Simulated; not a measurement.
# BCl: from a guess to a relaxed structure, part 2 of 3

Aim: relax a trial structure of BCl and see where it ends.

DFT PBE, scalar-relativistic, plane waves, PAW. Earlier steps stand in the parts before.

### Step 3. Coarse relaxation

input.yaml reads:

```yaml
crystal:
  lattice:
    - [0.0, 2.45258846, 2.45258846]
    - [2.45258846, 0.0, 2.45258846]
    - [2.45258846, 2.45258846, 0.0]
  atoms:
    - { symbol: B, position: [0.0, 0.0, 0.0] }
    - { symbol: Cl, position: [0.75, 0.75, 0.75] }
basis:
  ecutwfc: 420
kpoints:
  mp_grid: { grid: [6, 6, 6] }
hamiltonian:
  xc: pbe
scf:
  occupations: { method: gaussian, width: 0.1 }
  lower_state_search: "off"
output:
  forces: true
  stress: true
  eigenvalues: true
relax:
  adjacent_minimum: "off"
  f_tol: 0.04
  max_steps: 70
  cell: { stress_tol: 0.4 }
```

Command:

```bash
dft run input.yaml --threads 1 --pin off --max-ram 2560MiB --backend cpu --events-out ev --progress --plain --runs-dir out
```

Standard output:

```text
Warning: RAYON_NUM_THREADS=1 ignored (pool sized by the plan → 1); use --threads N
Engine: dft, x86_64-unknown-linux-gnu
Pseudopotentials: kind: paw
Pseudopotential: B, paw, valence charge 3, recommended cutoff 420 eV (normal), B.paw
Pseudopotential: Cl, paw, valence charge 7, recommended cutoff 420 eV (normal), Cl.paw
Functional definition: PBE
  parameter kappa = 0.804
  parameter beta = 0.06672455060314922
  exchange = pbe_x(kappa = kappa, mu = beta*pi^2/3)
  correlation = pbe_c(beta = beta)
Crystal: 2 atoms, lattice volume = 29.506 Å³
Basis set: ecut = 420 eV, 561 PW (Γ), exchange–correlation on 48×48×48 points (8 copies of the dense FFT grid, shifted against one another)
Bands: 9, of which v1, the nominal top of the filled ones, is band 5 counted from 1 (4 counted from 0)
Symmetry: 24 space group operations
Space group: F-43m (ITA 216), of the structure as read, at distance tolerance 3.1e-5 Å
k-points: 16 of 216 (time reversal used)
Non-local potential: B, projectors of the file, l = 0: 2, l = 1: 2, l = 2: 1
Non-local potential: Cl, projectors of the file, l = 0: 2, l = 1: 2, l = 2: 2
PAW form: soft (Blöchl's): semilocal exchange-correlation on the pseudo side does not see the compensation charge
PAW one-centre angular grid: B, 110 points (default); XC on 64 Gauss nodes
PAW one-centre angular grid: Cl, 110 points (default); XC on 64 Gauss nodes
Initial density: superposition of atomic densities (neutral atoms: chi_scale 0, normalization atom), corrected by the library's trained network
Initial wavefunctions: pseudopotential atomic-orbital guess
Functional: x = pbe(κ = 0.804, μ = 0.2195149727645171), c = pbe(β = 0.06672455060314922)
SCF iter   1: F=—  HF=-1231.042871 eV  |F-HF|=—  |Δ(HF+E_count)|=         —  Δρ=4.90e-3  dr2=8.10e-3  ethr=1.77e-3  ⟨swp⟩=5.6  Hψ=1104  notcnv=0
preconditioner: auto → none  [metal: Δε(μ)=0.081 eV  Ē_g=12.582 eV  σ=0.100 eV  W_gap=0.43  n_scr=8 (ndim 8)  ℏωp=21.6 eV  f_vac=0.000  D(μ)=1.86/eV (n_scr^D=14)  sad-step TF]
SCF iter   2: F=—  HF=-1231.042748 eV  |F-HF|=—  |Δ(HF+E_count)|=   1.22e-4  Δρ=2.36e-3  dr2=1.88e-3  ethr=8.10e-5  ⟨swp⟩=1.1  Hψ=277  notcnv=0
SCF iter   3: F=—  HF=-1231.044177 eV  |F-HF|=—  |Δ(HF+E_count)|=   1.43e-3  Δρ=9.22e-4  dr2=3.47e-4  ethr=1.88e-5  ⟨swp⟩=2.2  Hψ=228  notcnv=0
SCF iter   4: F=—  HF=-1231.044273 eV  |F-HF|=—  |Δ(HF+E_count)|=   9.57e-5  Δρ=1.55e-4  dr2=8.12e-6  ethr=3.47e-6  ⟨swp⟩=2.6  Hψ=208  notcnv=0
SCF iter   5: F=—  HF=-1231.044291 eV  |F-HF|=—  |Δ(HF+E_count)|=   1.80e-5  Δρ=4.49e-5  dr2=6.56e-7  ethr=8.12e-8  ⟨swp⟩=2.1  Hψ=223  notcnv=0
SCF iter   6: F=-1231.044291 eV  HF=-1231.044291 eV  |F-HF|=4.59e-10  |Δ(HF+E_count)|=   1.56e-7  Δρ=2.80e-6  dr2=1.49e-9  ethr=1.00e-9  ⟨swp⟩=5.9  Hψ=817  notcnv=0
SCF 1 converged in 6 iterations: F = -1231.044291 eV  dr2 = 1.49e-9
relax step   1: F+E_penalty+E_count = -1231.04429056 eV  Δ(F+E_penalty+E_count) = +0.000e0 eV  max|allowed force component| = 2.294e-15 eV/Å  Δτ_max = 0.0000 Å  P = +21.131 GPa  Ω = 29.506 Å³  (6 SCF iters, dr2 threshold 1.00e-7 eV, accepted)
Crystal: 2 atoms, lattice volume = 33.850 Å³
Basis set: ecut = 420 eV, 645 PW (Γ), exchange–correlation on 48×48×48 points (8 copies of the dense FFT grid, shifted against one another)
Initial density: handed on by an earlier stage of this run
Initial wavefunctions: those handed on with the density
iter 1 solved again at ethr=1.05e-3 eV; its pass at ethr=3.10e-3 eV (dr2=1.05e-1 eV) is discarded
SCF iter   1: F=—  HF=-1231.564805 eV  |F-HF|=—  |Δ(HF+E_count)|=         —  Δρ=1.44e-2  dr2=1.11e-1  ethr=1.05e-3  ⟨swp⟩=1.0  Hψ=1243  notcnv=0
preconditioner: auto → none  [insulator: Δε(μ)=0.122 eV  Ē_g=11.964 eV  σ=0.100 eV  W_gap=0.54  n_scr=8 (ndim 8)  ℏωp=20.2 eV  f_vac=0.000  D(μ)=1.05/eV (n_scr^D=8)  ε∞_Penn≈3.8]
SCF iter   2: F=—  HF=-1231.535322 eV  |F-HF|=—  |Δ(HF+E_count)|=   2.95e-2  Δρ=6.01e-3  dr2=1.62e-2  ethr=1.05e-3  ⟨swp⟩=2.2  Hψ=266  notcnv=0
SCF iter   3: F=—  HF=-1231.530886 eV  |F-HF|=—  |Δ(HF+E_count)|=   4.44e-3  Δρ=1.51e-3  dr2=5.48e-4  ethr=1.62e-4  ⟨swp⟩=1.5  Hψ=266  notcnv=0
SCF iter   4: F=—  HF=-1231.530918 eV  |F-HF|=—  |Δ(HF+E_count)|=   3.24e-5  Δρ=2.46e-4  dr2=1.12e-5  ethr=5.48e-6  ⟨swp⟩=2.8  Hψ=220  notcnv=0
SCF iter   5: F=—  HF=-1231.530938 eV  |F-HF|=—  |Δ(HF+E_count)|=   2.02e-5  Δρ=4.95e-5  dr2=6.09e-7  ethr=1.12e-7  ⟨swp⟩=2.1  Hψ=215  notcnv=0
SCF iter   6: F=-1231.530938 eV  HF=-1231.530938 eV  |F-HF|=2.76e-9  |Δ(HF+E_count)|=   1.85e-7  Δρ=1.21e-5  dr2=2.67e-8  ethr=2.00e-9  ⟨swp⟩=5.1  Hψ=739  notcnv=0
SCF 2 converged in 6 iterations: F = -1231.530938 eV  dr2 = 2.67e-8
relax step   2: F+E_penalty+E_count = -1231.53093811 eV  Δ(F+E_penalty+E_count) = -4.866e-1 eV  max|allowed force component| = 1.591e-15 eV/Å  Δτ_max = 0.0000 Å  P = +14.881 GPa  Ω = 33.850 Å³  energy of the carried Pulay correction = -1.362e-3 eV  (6 SCF iters, dr2 threshold 2.00e-7 eV, accepted)
Crystal: 2 atoms, lattice volume = 38.803 Å³
Basis set: ecut = 420 eV, 749 PW (Γ), exchange–correlation on 48×48×48 points (8 copies of the dense FFT grid, shifted against one another)
iter 1 solved again at ethr=1.15e-3 eV; its pass at ethr=3.10e-3 eV (dr2=1.15e-1 eV) is discarded
SCF iter   1: F=—  HF=-1231.934376 eV  |F-HF|=—  |Δ(HF+E_count)|=         —  Δρ=1.32e-2  dr2=1.22e-1  ethr=1.15e-3  ⟨swp⟩=1.0  Hψ=1225  notcnv=0
preconditioner: auto → none  [insulator: Δε(μ)=0.294 eV  Ē_g=11.310 eV  σ=0.100 eV  W_gap=0.95  n_scr=8 (ndim 8)  ℏωp=18.9 eV  f_vac=0.008  D(μ)=0.07/eV (n_scr^D=0)  ε∞_Penn≈3.8]
SCF iter   2: F=—  HF=-1231.904906 eV  |F-HF|=—  |Δ(HF+E_count)|=   2.95e-2  Δρ=5.80e-3  dr2=2.38e-2  ethr=1.15e-3  ⟨swp⟩=2.0  Hψ=191  notcnv=0
SCF iter   3: F=—  HF=-1231.897993 eV  |F-HF|=—  |Δ(HF+E_count)|=   6.91e-3  Δρ=6.01e-4  dr2=8.40e-5  ethr=2.38e-4  ⟨swp⟩=2.4  Hψ=233  notcnv=0
SCF iter   4: F=—  HF=-1231.898065 eV  |F-HF|=—  |Δ(HF+E_count)|=   7.18e-5  Δρ=1.10e-4  dr2=2.06e-6  ethr=8.40e-7  ⟨swp⟩=2.6  Hψ=241  notcnv=0
iter 5 did not close the SCF: its close was put off for the readings that it lacked (scf_convergence_deferred on its scf_iter line)
SCF iter   5: F=-1231.898068 eV  HF=-1231.898068 eV  |F-HF|=6.28e-9  |Δ(HF+E_count)|=   2.59e-6  Δρ=8.10e-6  dr2=1.58e-8  ethr=2.06e-8  ⟨swp⟩=2.1  Hψ=210  notcnv=0
SCF iter   6: F=-1231.898068 eV  HF=-1231.898068 eV  |F-HF|=6.16e-10  |Δ(HF+E_count)|=   1.36e-8  Δρ=1.12e-6  dr2=3.38e-10  ethr=1.58e-10  ⟨swp⟩=2.2  Hψ=544  notcnv=0
SCF 3 converged in 6 iterations: F = -1231.898068 eV  dr2 = 3.38e-10
relax step   3: F+E_penalty+E_count = -1231.89806782 eV  Δ(F+E_penalty+E_count) = -3.671e-1 eV  max|allowed force component| = 1.406e-15 eV/Å  Δτ_max = 0.0000 Å  P = +9.250 GPa  Ω = 38.803 Å³  energy of the carried Pulay correction = -2.706e-3 eV  (6 SCF iters, dr2 threshold 2.00e-7 eV, accepted)
Crystal: 2 atoms, lattice volume = 44.216 Å³
Basis set: ecut = 420 eV, 869 PW (Γ), exchange–correlation on 48×48×48 points (8 copies of the dense FFT grid, shifted against one another)
iter 1 solved again at ethr=7.45e-4 eV; its pass at ethr=3.10e-3 eV (dr2=7.45e-2 eV) is discarded
SCF iter   1: F=—  HF=-1232.131903 eV  |F-HF|=—  |Δ(HF+E_count)|=         —  Δρ=9.69e-3  dr2=8.10e-2  ethr=7.45e-4  ⟨swp⟩=1.0  Hψ=1241  notcnv=0
eigensolver tolerance schedule calibrated: the retry pair's looser diagonalisation under-reported the residual by θ = 0.08 (0.13/decade); ethr = c·dr2/N_el runs at the constant in force after the calibration composes with the one it found (an armed cap, an earlier calibration), c = 6.0e-2
preconditioner: auto → none  [insulator: Δε(μ)=0.926 eV  Ē_g=10.717 eV  σ=0.100 eV  W_gap=1.00  n_scr=8 (ndim 8)  ℏωp=17.7 eV  f_vac=0.050  D(μ)=0.00/eV (n_scr^D=0)  ε∞_Penn≈3.7]
SCF iter   2: F=—  HF=-1232.112537 eV  |F-HF|=—  |Δ(HF+E_count)|=   1.94e-2  Δρ=5.31e-3  dr2=1.83e-2  ethr=4.87e-4  ⟨swp⟩=2.4  Hψ=277  notcnv=0
SCF iter   3: F=—  HF=-1232.107735 eV  |F-HF|=—  |Δ(HF+E_count)|=   4.80e-3  Δρ=1.18e-3  dr2=7.81e-4  ethr=1.10e-4  ⟨swp⟩=2.5  Hψ=235  notcnv=0
SCF iter   4: F=—  HF=-1232.107666 eV  |F-HF|=—  |Δ(HF+E_count)|=   6.92e-5  Δρ=2.52e-4  dr2=1.54e-5  ethr=4.70e-6  ⟨swp⟩=2.1  Hψ=219  notcnv=0
SCF iter   5: F=—  HF=-1232.107688 eV  |F-HF|=—  |Δ(HF+E_count)|=   2.18e-5  Δρ=2.88e-5  dr2=5.94e-7  ethr=9.25e-8  ⟨swp⟩=2.1  Hψ=213  notcnv=0
SCF iter   6: F=-1232.107688 eV  HF=-1232.107688 eV  |F-HF|=3.26e-9  |Δ(HF+E_count)|=   1.06e-7  Δρ=4.50e-6  dr2=3.45e-9  ethr=1.20e-9  ⟨swp⟩=5.0  Hψ=724  notcnv=0
SCF 4 converged in 6 iterations: F = -1232.107688 eV  dr2 = 3.45e-9
relax step   4: F+E_penalty+E_count = -1232.10768756 eV  Δ(F+E_penalty+E_count) = -2.096e-1 eV  max|allowed force component| = 1.018e-15 eV/Å  Δτ_max = 0.0000 Å  P = +3.543 GPa  Ω = 44.216 Å³  energy of the carried Pulay correction = -3.973e-3 eV  (6 SCF iters, dr2 threshold 2.00e-7 eV, accepted)
Crystal: 2 atoms, lattice volume = 48.398 Å³
Basis set: ecut = 420 eV, 941 PW (Γ), exchange–correlation on 48×48×48 points (8 copies of the dense FFT grid, shifted against one another)
iter 1 solved again at ethr=3.19e-4 eV; its pass at ethr=3.10e-3 eV (dr2=3.19e-2 eV) is discarded
SCF iter   1: F=—  HF=-1232.166809 eV  |F-HF|=—  |Δ(HF+E_count)|=         —  Δρ=5.87e-3  dr2=3.42e-2  ethr=3.19e-4  ⟨swp⟩=1.0  Hψ=1196  notcnv=0
preconditioner: auto → none  [insulator: Δε(μ)=1.269 eV  Ē_g=10.291 eV  σ=0.100 eV  W_gap=1.00  n_scr=8 (ndim 8)  ℏωp=16.9 eV  f_vac=0.067  D(μ)=0.00/eV (n_scr^D=0)  ε∞_Penn≈3.7]
SCF iter   2: F=—  HF=-1232.159239 eV  |F-HF|=—  |Δ(HF+E_count)|=   7.57e-3  Δρ=3.49e-3  dr2=9.18e-3  ethr=3.19e-4  ⟨swp⟩=2.3  Hψ=258  notcnv=0
SCF iter   3: F=—  HF=-1232.156887 eV  |F-HF|=—  |Δ(HF+E_count)|=   2.35e-3  Δρ=7.37e-4  dr2=3.69e-4  ethr=9.18e-5  ⟨swp⟩=2.1  Hψ=212  notcnv=0
SCF iter   4: F=—  HF=-1232.156853 eV  |F-HF|=—  |Δ(HF+E_count)|=   3.40e-5  Δρ=1.58e-4  dr2=7.36e-6  ethr=3.69e-6  ⟨swp⟩=2.2  Hψ=210  notcnv=0
SCF iter   5: F=—  HF=-1232.156859 eV  |F-HF|=—  |Δ(HF+E_count)|=   6.10e-6  Δρ=1.31e-5  dr2=1.08e-7  ethr=2.00e-9  ⟨swp⟩=4.1  Hψ=792  notcnv=0
SCF iter   6: F=-1232.156859 eV  HF=-1232.156859 eV  |F-HF|=1.51e-9  |Δ(HF+E_count)|=   6.04e-9  Δρ=2.49e-6  dr2=1.03e-9  ethr=1.08e-9  ⟨swp⟩=2.0  Hψ=493  notcnv=0
SCF 5 converged in 6 iterations: F = -1232.156859 eV  dr2 = 1.03e-9
relax step   5: F+E_penalty+E_count = -1232.15685949 eV  Δ(F+E_penalty+E_count) = -4.917e-2 eV  max|allowed force component| = 8.882e-16 eV/Å  Δτ_max = 0.0000 Å  P = +0.463 GPa  Ω = 48.398 Å³  energy of the carried Pulay correction = -4.834e-3 eV  (6 SCF iters, dr2 threshold 2.00e-7 eV, accepted)
Crystal: 2 atoms, lattice volume = 49.140 Å³
iter 1 solved again at ethr=8.88e-6 eV; its pass at ethr=3.10e-3 eV (dr2=8.88e-4 eV) is discarded
SCF iter   1: F=—  HF=-1232.158059 eV  |F-HF|=—  |Δ(HF+E_count)|=         —  Δρ=9.36e-4  dr2=8.83e-4  ethr=8.88e-6  ⟨swp⟩=1.0  Hψ=1052  notcnv=0
preconditioner: auto → none  [insulator: Δε(μ)=1.261 eV  Ē_g=10.149 eV  σ=0.100 eV  W_gap=1.00  n_scr=8 (ndim 8)  ℏωp=16.8 eV  f_vac=0.063  D(μ)=0.00/eV (n_scr^D=0)  ε∞_Penn≈3.7]
SCF iter   2: F=—  HF=-1232.157875 eV  |F-HF|=—  |Δ(HF+E_count)|=   1.84e-4  Δρ=5.72e-4  dr2=2.55e-4  ethr=8.83e-6  ⟨swp⟩=2.6  Hψ=206  notcnv=0
SCF iter   3: F=—  HF=-1232.157811 eV  |F-HF|=—  |Δ(HF+E_count)|=   6.48e-5  Δρ=1.15e-4  dr2=9.01e-6  ethr=2.55e-6  ⟨swp⟩=2.0  Hψ=208  notcnv=0
SCF iter   4: F=—  HF=-1232.157816 eV  |F-HF|=—  |Δ(HF+E_count)|=   5.14e-6  Δρ=2.49e-5  dr2=1.98e-7  ethr=2.00e-9  ⟨swp⟩=3.2  Hψ=626  notcnv=0
SCF iter   5: F=-1232.157816 eV  HF=-1232.157816 eV  |F-HF|=3.46e-10  |Δ(HF+E_count)|=   1.99e-7  Δρ=1.85e-6  dr2=1.65e-9  ethr=1.98e-9  ⟨swp⟩=2.1  Hψ=494  notcnv=0
SCF 6 converged in 5 iterations: F = -1232.157816 eV  dr2 = 1.65e-9
relax step   6: F+E_penalty+E_count = -1232.15781606 eV  Δ(F+E_penalty+E_count) = -9.566e-4 eV  max|allowed force component| = 7.031e-16 eV/Å  Δτ_max = 0.0000 Å  P = +0.016 GPa  Ω = 49.140 Å³  energy of the carried Pulay correction = -4.978e-3 eV  (5 SCF iters, dr2 threshold 2.00e-7 eV, accepted)
Basis set: ecut = 420 eV, 941 PW (Γ), exchange–correlation on 60×60×60 points (8 copies of the dense FFT grid, shifted against one another)
Initial wavefunctions: pseudopotential atomic-orbital guess (no wavefunctions were taken with the density)
iter 1 solved again at ethr=5.10e-6 eV; its pass at ethr=3.10e-3 eV (dr2=5.10e-4 eV) is discarded
SCF iter   1: F=—  HF=-1232.189062 eV  |F-HF|=—  |Δ(HF+E_count)|=         —  Δρ=1.27e-3  dr2=1.69e-4  ethr=5.10e-6  ⟨swp⟩=2.2  Hψ=1358  notcnv=0
preconditioner: auto → none  [insulator: Δε(μ)=1.236 eV  Ē_g=10.123 eV  σ=0.100 eV  W_gap=1.00  n_scr=8 (ndim 8)  ℏωp=16.8 eV  f_vac=0.060  D(μ)=0.00/eV (n_scr^D=0)  ε∞_Penn≈3.7]
SCF iter   2: F=—  HF=-1232.189698 eV  |F-HF|=—  |Δ(HF+E_count)|=   6.36e-4  Δρ=6.14e-4  dr2=3.95e-5  ethr=1.69e-6  ⟨swp⟩=2.8  Hψ=208  notcnv=0
SCF iter   3: F=—  HF=-1232.189878 eV  |F-HF|=—  |Δ(HF+E_count)|=   1.81e-4  Δρ=3.04e-4  dr2=1.34e-5  ethr=3.95e-7  ⟨swp⟩=2.6  Hψ=218  notcnv=0
SCF iter   4: F=—  HF=-1232.189926 eV  |F-HF|=—  |Δ(HF+E_count)|=   4.77e-5  Δρ=3.72e-5  dr2=1.41e-7  ethr=1.34e-7  ⟨swp⟩=2.1  Hψ=210  notcnv=0
SCF iter   5: F=—  HF=-1232.189924 eV  |F-HF|=—  |Δ(HF+E_count)|=   2.07e-6  Δρ=3.50e-6  dr2=1.89e-9  ethr=1.41e-9  ⟨swp⟩=2.0  Hψ=224  notcnv=0
SCF iter   6: F=-1232.189924 eV  HF=-1232.189924 eV  |F-HF|=2.77e-11  |Δ(HF+E_count)|=   8.38e-9  Δρ=2.39e-7  dr2=3.10e-11  ethr=1.28e-11  ⟨swp⟩=4.1  Hψ=449  notcnv=0
SCF 7 converged in 6 iterations: F = -1232.189924 eV  dr2 = 3.10e-11
relax step   7: F+E_penalty+E_count = -1232.18992373 eV  Δ(F+E_penalty+E_count) = -3.211e-2 eV  max|allowed force component| = 7.031e-16 eV/Å  Δτ_max = 0.0000 Å  P = +0.591 GPa  Ω = 49.140 Å³  stress off target by 5.91e-1 GPa  SCF on the basis re-selected at this cell (its energy is not comparable with the rows above)  (6 SCF iters)
basis re-selected at this cell: Δ(F+E_penalty+E_count) = -3.211e-2 eV, ΔP = +0.575 GPa vs the last step (what re-selecting the basis moved, of the pressure what is left beyond the Pulay correction that the steps carried, after the strain that the cell walked since its last selection, with what the two solves' SCF thresholds leave and, on support functions, any second-order correction that the steps lacked; it is no measure of the basis error at this ecutwfc). The dense FFT grid was sized anew with the basis: this SCF ran on 30×30×30 points, the steps before it on 24×24×24, so part of this shift can come from that change (see relax.cell in the input reference). This SCF's stress stands 5.91e-1 GPa from its target on what of the cell is left free (relax.cell.stress_tol is 4.00e-1 GPa) and its largest allowed force component is 7.03e-16 eV/Å (relax.f_tol is 4.00e-2 eV/Å): not within both, so this SCF does not close the relaxation
Crystal: 2 atoms, lattice volume = 50.145 Å³
iter 1 solved again at ethr=1.51e-5 eV; its pass at ethr=3.10e-3 eV (dr2=1.51e-3 eV) is discarded
SCF iter   1: F=—  HF=-1232.192318 eV  |F-HF|=—  |Δ(HF+E_count)|=         —  Δρ=1.19e-3  dr2=1.51e-3  ethr=1.51e-5  ⟨swp⟩=1.0  Hψ=1088  notcnv=0
preconditioner: auto → none  [insulator: Δε(μ)=1.329 eV  Ē_g=10.063 eV  σ=0.100 eV  W_gap=1.00  n_scr=8 (ndim 8)  ℏωp=16.6 eV  f_vac=0.072  D(μ)=0.00/eV (n_scr^D=0)  ε∞_Penn≈3.7]
SCF iter   2: F=—  HF=-1232.192012 eV  |F-HF|=—  |Δ(HF+E_count)|=   3.06e-4  Δρ=7.58e-4  dr2=4.59e-4  ethr=1.51e-5  ⟨swp⟩=2.6  Hψ=205  notcnv=0
SCF iter   3: F=—  HF=-1232.191895 eV  |F-HF|=—  |Δ(HF+E_count)|=   1.18e-4  Δρ=1.47e-4  dr2=1.55e-5  ethr=4.59e-6  ⟨swp⟩=2.1  Hψ=207  notcnv=0
SCF iter   4: F=—  HF=-1232.191893 eV  |F-HF|=—  |Δ(HF+E_count)|=   1.95e-6  Δρ=3.24e-5  dr2=3.49e-7  ethr=1.55e-7  ⟨swp⟩=2.1  Hψ=208  notcnv=0
SCF iter   5: F=-1232.191893 eV  HF=-1232.191893 eV  |F-HF|=6.32e-10  |Δ(HF+E_count)|=   3.36e-7  Δρ=2.49e-6  dr2=1.72e-9  ethr=2.00e-9  ⟨swp⟩=5.1  Hψ=721  notcnv=0
SCF 8 converged in 5 iterations: F = -1232.191893 eV  dr2 = 1.72e-9
relax step   8: F+E_penalty+E_count = -1232.19189294 eV  Δ(F+E_penalty+E_count) = -1.969e-3 eV  max|allowed force component| = 9.622e-16 eV/Å  Δτ_max = 0.0000 Å  P = +0.080 GPa  Ω = 50.145 Å³  energy of the carried Pulay correction = -1.094e-4 eV  (5 SCF iters, dr2 threshold 2.00e-7 eV, accepted)
iter 1 solved again at ethr=5.57e-6 eV; its pass at ethr=3.10e-3 eV (dr2=5.57e-4 eV) is discarded
SCF iter   1: F=—  HF=-1232.192002 eV  |F-HF|=—  |Δ(HF+E_count)|=         —  Δρ=1.23e-5  dr2=1.26e-8  ethr=5.57e-6  ⟨swp⟩=2.2  Hψ=1348  notcnv=0
eigensolver tolerance schedule: the retry pair's looser diagonalisation over-reported the residual by 44315.65 of it (diagonalisation noise at an unbounded share of the residual, at the tolerance the schedule requests for it); recorded, not acted on — ethr = c·dr2/N_el stays at c = 1.0e-1
preconditioner: auto → none  [insulator: Δε(μ)=1.312 eV  Ē_g=10.043 eV  σ=0.100 eV  W_gap=1.00  n_scr=8 (ndim 8)  ℏωp=16.6 eV  f_vac=0.066  D(μ)=0.00/eV (n_scr^D=0)  ε∞_Penn≈3.7]
SCF iter   2: F=—  HF=-1232.192003 eV  |F-HF|=—  |Δ(HF+E_count)|=   3.28e-7  Δρ=6.65e-6  dr2=4.24e-9  ethr=1.26e-10  ⟨swp⟩=3.2  Hψ=307  notcnv=0
SCF iter   3: F=-1232.192003 eV  HF=-1232.192003 eV  |F-HF|=2.05e-7  |Δ(HF+E_count)|=   2.63e-7  Δρ=4.33e-6  dr2=1.04e-9  ethr=1.28e-11  ⟨swp⟩=3.2  Hψ=602  notcnv=0
SCF 9 converged in 3 iterations: F = -1232.192003 eV  dr2 = 1.04e-9
relax step   9: F+E_penalty+E_count = -1232.19200305 eV  Δ(F+E_penalty+E_count) = -1.101e-4 eV  max|allowed force component| = 8.142e-16 eV/Å  Δτ_max = 0.0000 Å  P = +0.079 GPa  Ω = 50.145 Å³  stress off target by 7.87e-2 GPa  SCF on the basis re-selected at this cell (its energy is not comparable with the rows above)  (3 SCF iters)
basis re-selected at this cell: Δ(F+E_penalty+E_count) = -1.101e-4 eV, ΔP = -0.001 GPa vs the last step (what re-selecting the basis moved, of the pressure what is left beyond the Pulay correction that the steps carried, after the strain that the cell walked since its last selection, with what the two solves' SCF thresholds leave and, on support functions, any second-order correction that the steps lacked; it is no measure of the basis error at this ecutwfc). This SCF's stress stands 7.87e-2 GPa from its target on what of the cell is left free (relax.cell.stress_tol is 4.00e-1 GPa) and its largest allowed force component is 8.14e-16 eV/Å (relax.f_tol is 4.00e-2 eV/Å): within both
SCF converged after 3 iterations
Free energy (F): -1232.192003 eV
Harris-Foulkes:  -1232.192003 eV  (|F-HF|=2.05e-7)
Internal energy: -1232.192003 eV  (E = F + TS)
E sigma→0 (E₀):  -1232.192003 eV
Fermi energy:    2.069293 eV
--- Per-component energies (eV) ---
  E_band       = -43.528497
  E_kinetic    = 189.588142
  E_local      = -330.669909  (includes V_loc(G=0)·N_el)
  E_nonlocal   = 47.224494
  E_hartree    = 100.729148
  E_xc         = -133.463161
  E_vxc        = -152.377862  (∫ρ·V_xc dr)
  E_paw        = -737.099306  (= ΣΔE_a)
  E_vpaw       = 1.248284  (= ΣTr[D̂ρ^β])
  E_aug_tail   = 0.000094  (compensation charges beyond the density's cutoff)
  E_ewald      = -368.501505
  E_smearing   = -0.000000  (= −TS)
  E_closure    = -0.000000  (closes the sum)
  Σ components = -1232.192003   (vs F -1232.192003, Δ=0.00e0)
--- Forces (eV/Å), atoms counted from 1 ---
  atom   1  B      0.00000000    -0.00000000    -0.00000000
  atom   2  Cl    -0.00000000     0.00000000     0.00000000
  max |Σ_I F_I| component: 4.07e-16 eV/Å
--- Stress (GPa, compression-positive) ---
        0.078678      -0.000000      -0.000000
       -0.000000       0.078678      -0.000000
       -0.000000      -0.000000       0.078678
  P = ⅓ Tr σ = 0.0787 GPa (0.787 kbar)
--- Band table (eV; the first three rows and the last of 16) ---
  k-point 0: bands = ["-13.9399", "-2.1196", "-1.4854", "-1.4854", "-1.4854", "3.6011", "3.6011", "3.6011", "9.0296"]
  k-point 1: bands = ["-13.8682", "-3.2452", "-1.5878", "-1.5878", "-0.5528", "3.7023", "3.7938", "3.7938", "9.6088"]
  k-point 2: bands = ["-13.7169", "-4.3174", "-1.7723", "-1.7723", "-0.0640", "4.1205", "4.1205", "4.3769", "10.3043"]
  k-point 15: bands = ["-13.5356", "-4.7672", "-2.6359", "-2.4921", "1.4082", "3.3959", "4.8948", "5.4362", "9.2878"]
--- Relaxed structure (7 steps of the walk, 7 accepted, 2 SCFs on fresh bases) ---
  F+E_penalty+E_count = -1232.19200305 eV   max|allowed force component| = 8.142e-16 eV/Å   (the final SCF, on the basis selected at the relaxed cell)
  cell:  # Å, volume = 50.1450 Å³
    - [3.3999218640830837e-32, 2.9268411431342827, 2.9268411431342827]
    - [2.9268411431342827, -4.870521293405843e-32, 2.9268411431342827]
    - [2.9268411431342827, 2.9268411431342827, -1.7725350945768295e-32]
  atoms:
    - { symbol: B, position: [-1.2852157602966853e-32, 1.5103248344016036e-32, 1.840135803439042e-32] }
    - { symbol: Cl, position: [0.7500000000000002, 0.7500000000000002, 0.7500000000000002] }
```

It took 8.7 s on 1 thread of Intel Xeon at 2.70GHz, shared host; peak memory 0.32 GiB.

The steps of the relaxation:

| step | E - E(step 1) (eV/cell) | largest force component (eV/Å) | pressure (GPa) | volume (Å³) |
| --- | --- | --- | --- | --- |
| 1 | 0.0000 | 0.0000 | 21.13 | 29.51 |
| 2 | -0.4866 | 0.0000 | 14.88 | 33.85 |
| 3 | -0.8538 | 0.0000 | 9.25 | 38.80 |
| 4 | -1.0634 | 0.0000 | 3.54 | 44.22 |
| 5 | -1.1126 | 0.0000 | 0.46 | 48.40 |
| 6 | -1.1135 | 0.0000 | 0.02 | 49.14 |
| 7 | -1.1456 | 0.0000 | 0.59 | 49.14 |
| 8 | -1.1476 | 0.0000 | 0.08 | 50.14 |
| 9 | -1.1477 | 0.0000 | 0.08 | 50.14 |

Step 1 is the start. Steps 7, 9 each repeat the geometry before them on a plane-wave basis chosen anew, so the energy can jump there without any move.

Lengths and angles in the start's conventional setting:

|  | before | after | change |
| --- | --- | --- | --- |
| a (Å) | 4.905 | 5.854 | +19.3 % |
| b (Å) | 4.905 | 5.854 | +19.3 % |
| c (Å) | 4.905 | 5.854 | +19.3 % |
| volume (Å³/atom) | 14.75 | 25.07 | +70.0 % |
| shortest distance (Å) | 2.124 | 2.535 | +19.3 % |
| space group (0.01 Å) | F-43m | F-43m | same |


Forces and stress were held to the start's 24 operations: a distortion of lower symmetry was not tested.

(Part 2 of 3 ends here.)
